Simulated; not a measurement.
Task: an active-space calculation of Ge₂H₄O, SMILES [O]1[GeH2][GeH2]1, with the program through its Python package. Give the script and its output. Level of theory: SC-NEVPT2, def2-SVP basis, multiplicity 1.

```yaml
atoms:
  - { symbol: O, position_ang: [-0.6581, -0.6127, 0.7925] }
  - { symbol: Ge, position_ang: [-0.7634, -0.0970, -0.9432] }
  - { symbol: Ge, position_ang: [0.8705, 0.2109, 0.7434] }
  - { symbol: H, position_ang: [-0.5365, -1.3325, -1.8517] }
  - { symbol: H, position_ang: [-1.7625, 1.0607, -1.1674] }
  - { symbol: H, position_ang: [0.8653, 1.5637, 1.5369] }
  - { symbol: H, position_ang: [2.0460, -0.8611, 0.8438] }
```

Script `ge2h4o_cas.py`:
```python
"""Static correlation in Ge2H4O: natural occupations of an active space."""

import warnings

import dft


def main() -> None:
    warnings.simplefilter("ignore", dft.DeckWarning)

    geometry_ang = [
        ("O", [-0.6581, -0.6127, 0.7925]),
        ("Ge", [-0.7634, -0.097, -0.9432]),
        ("Ge", [0.8705, 0.2109, 0.7434]),
        ("H", [-0.5365, -1.3325, -1.8517]),
        ("H", [-1.7625, 1.0607, -1.1674]),
        ("H", [0.8653, 1.5637, 1.5369]),
        ("H", [2.046, -0.8611, 0.8438]),
    ]
    mol = dft.Crystal.molecule()
    for symbol, xyz in geometry_ang:
        mol = mol.atom(symbol, xyz)

    setup = mol.calculation()
    setup = setup.basis(gaussian="def2-SVP")
    setup = setup.correlation(active_electrons=4, active_orbitals=4)
    for method in ["sc_nevpt2"]:
        data = (setup if method is None else setup.correlation(method)).run().report
        space = data["configurations"]
        state = space["states"][0]
        print(method or "casscf", f"total {data['free_energy_ev'] / 27.211386246:.6f} Ha, active-space state {state['energy']['hartree']:.6f} Ha, mean field {data['reference_energy_ev'] / 27.211386246:.6f} Ha")
        print("  determinants", state["n_determinants"], " natural occupations", [round(n, 3) for n in space["natural_occupations"]])


if __name__ == "__main__":
    main()
```

```console
$ python ge2h4o_cas.py
RunWarning: the results are in doubt because another end's mean lies 0.546 eV lower, and its corrected mean 0.342 eV higher
sc_nevpt2 total -4227.933296 Ha, active-space state -4227.323411 Ha, mean field -4227.288944 Ha
  determinants 36  natural occupations [1.978, 1.949, 0.048, 0.024]
```
(Warnings from the package without file and line.)

Caveats:
- Total energies depend on the basis set; only differences at equal settings carry meaning.
- The geometry is a force-field or estimated start, not a minimum of this method, and the basis set is short of its limit. The active space starts as a window about the frontier orbitals and is then optimised, not chosen by chemistry.
- A lower CASSCF solution was found and passed over, so the printed active-space state isn't the lowest.
- The script silences the warnings on its input, which a real study should read.
- Timing: 26 s on 1 thread of Arm Neoverse V2, on a shared host, peak memory 0.32 GiB.

(Lines on the test bed's own set-up are left out of the output.)
